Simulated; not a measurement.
# Si31NaC31: the cost of one run

All numbers are computed with an electronic-structure code (PAW, plane waves).

## 1. The starting cell

63 atoms (31 Si, 1 Na, 31 C); a = 8.714 Å, b = 8.714 Å, c = 8.714 Å, α = 90.00°, β = 90.00°, γ = 90.00°. All atoms were shaken off their sites by about 0.02 Å along each axis. Defect site 1: (0.500, 0.500, 0.500). Defect site 2: (0.625, 0.625, 0.625). Starting moments add up to 1 μB.

The runs, in order: (2) PBEsol relaxation at the single k point (¼, ¼, ¼), on 8 threads of AMD EPYC 9R45; (3) HSE06 single point at the single k point (¼, ¼, ¼), on 8 threads of AMD EPYC 9R45; (4) r²SCAN single point at the single k point (¼, ¼, ¼), on 8 threads of AMD EPYC 9R45.

## 2. PBEsol relaxation in the fixed cell

in.yaml reads:

```yaml
crystal:
  lattice:
    - [8.713706, 0.000000, 0.000000]
    - [0.000000, 8.713706, 0.000000]
    - [0.000000, 0.000000, 8.713706]
  atoms:
    - { symbol: Si, position: [0.002673, 0.001417, 0.002134] }
    - { symbol: Si, position: [0.000171, 0.002918, 0.500005] }
    - { symbol: Si, position: [0.998154, 0.500897, 0.005398] }
    - { symbol: Si, position: [0.001631, 0.499642, 0.506285] }
    - { symbol: Si, position: [0.502716, 0.999163, 0.005457] }
    - { symbol: Si, position: [0.501242, 0.000480, 0.496734] }
    - { symbol: Si, position: [0.502581, 0.499901, 0.998474] }
    - { symbol: Si, position: [0.247763, 0.248610, 0.998331] }
    - { symbol: Si, position: [0.246358, 0.252659, 0.497931] }
    - { symbol: Si, position: [0.244937, 0.752725, 0.000719] }
    - { symbol: Si, position: [0.247436, 0.751646, 0.497367] }
    - { symbol: Si, position: [0.749973, 0.250837, 0.998869] }
    - { symbol: Si, position: [0.750990, 0.247837, 0.501120] }
    - { symbol: Si, position: [0.751626, 0.748679, 0.999837] }
    - { symbol: Si, position: [0.751699, 0.749276, 0.499605], spin: 0.143 }
    - { symbol: Si, position: [0.246567, 0.997928, 0.248681] }
    - { symbol: Si, position: [0.252918, 0.996896, 0.749291] }
    - { symbol: Si, position: [0.247996, 0.503786, 0.253568] }
    - { symbol: Si, position: [0.248068, 0.503992, 0.746428] }
    - { symbol: Si, position: [0.749937, 0.002352, 0.252818] }
    - { symbol: Si, position: [0.749749, 0.000025, 0.747810] }
    - { symbol: Si, position: [0.753121, 0.500520, 0.252347] }
    - { symbol: Si, position: [0.750352, 0.499049, 0.748672], spin: 0.143 }
    - { symbol: Si, position: [0.000925, 0.250013, 0.251204] }
    - { symbol: Si, position: [0.002871, 0.250441, 0.747092] }
    - { symbol: Si, position: [0.999218, 0.752477, 0.249474] }
    - { symbol: Si, position: [0.996936, 0.752503, 0.751561] }
    - { symbol: Si, position: [0.505359, 0.248345, 0.248704] }
    - { symbol: Si, position: [0.502571, 0.251405, 0.750125] }
    - { symbol: Si, position: [0.499189, 0.746562, 0.248345] }
    - { symbol: Si, position: [0.500687, 0.749728, 0.749877], spin: 0.143 }
    - { symbol: Na, position: [0.495507, 0.495003, 0.497840], spin: 0.143 }
    - { symbol: C, position: [0.125980, 0.124224, 0.128533] }
    - { symbol: C, position: [0.125337, 0.124738, 0.626478] }
    - { symbol: C, position: [0.125286, 0.623913, 0.118681] }
    - { symbol: C, position: [0.125429, 0.622897, 0.622934] }
    - { symbol: C, position: [0.626459, 0.125277, 0.126145] }
    - { symbol: C, position: [0.625555, 0.123559, 0.623895] }
    - { symbol: C, position: [0.625291, 0.628222, 0.126026] }
    - { symbol: C, position: [0.375896, 0.375416, 0.127448] }
    - { symbol: C, position: [0.375073, 0.372602, 0.626280], spin: 0.143 }
    - { symbol: C, position: [0.370618, 0.868666, 0.123022] }
    - { symbol: C, position: [0.376032, 0.873349, 0.629017] }
    - { symbol: C, position: [0.877590, 0.377257, 0.122970] }
    - { symbol: C, position: [0.869340, 0.376569, 0.623588] }
    - { symbol: C, position: [0.870426, 0.873454, 0.124781] }
    - { symbol: C, position: [0.871674, 0.874653, 0.624942] }
    - { symbol: C, position: [0.374386, 0.123365, 0.375351] }
    - { symbol: C, position: [0.373631, 0.126981, 0.872056] }
    - { symbol: C, position: [0.377765, 0.623666, 0.372412], spin: 0.143 }
    - { symbol: C, position: [0.378324, 0.624301, 0.872467] }
    - { symbol: C, position: [0.873297, 0.124182, 0.380088] }
    - { symbol: C, position: [0.874244, 0.128041, 0.872870] }
    - { symbol: C, position: [0.875898, 0.628366, 0.373710] }
    - { symbol: C, position: [0.873207, 0.624377, 0.871408] }
    - { symbol: C, position: [0.125096, 0.379602, 0.375294] }
    - { symbol: C, position: [0.123867, 0.375284, 0.876174] }
    - { symbol: C, position: [0.125283, 0.874386, 0.374921] }
    - { symbol: C, position: [0.126537, 0.875324, 0.875326] }
    - { symbol: C, position: [0.620162, 0.373331, 0.375509], spin: 0.143 }
    - { symbol: C, position: [0.625216, 0.377976, 0.873092] }
    - { symbol: C, position: [0.622990, 0.878317, 0.374294] }
    - { symbol: C, position: [0.624935, 0.875666, 0.877057] }
  symmetry: { detect: false }
kpoints:
  mp_grid: { grid: [1, 1, 1], shift: [0.25, 0.25, 0.25] }
hamiltonian:
  xc: pbesol
magnetization:
  spin_polarized: true
scf:
  occupations: { method: fermi_dirac, width: 0.01 }
relax:
  f_tol: 0.03
  max_steps: 80
  escape_saddle: false
  adjacent_minimum: "off"
output:
  forces: true
  eigenvalues: true
  populations: true
```

The run is started by

```sh
> dft run in.yaml --threads 8 --pin off --max-ram 13300MiB --runs-dir r --events-out ev --progress --plain
```

What time and memory should one allow on 8 threads of AMD EPYC 9R45, shared host?

About 28 s, with a peak of 1.8 GiB.
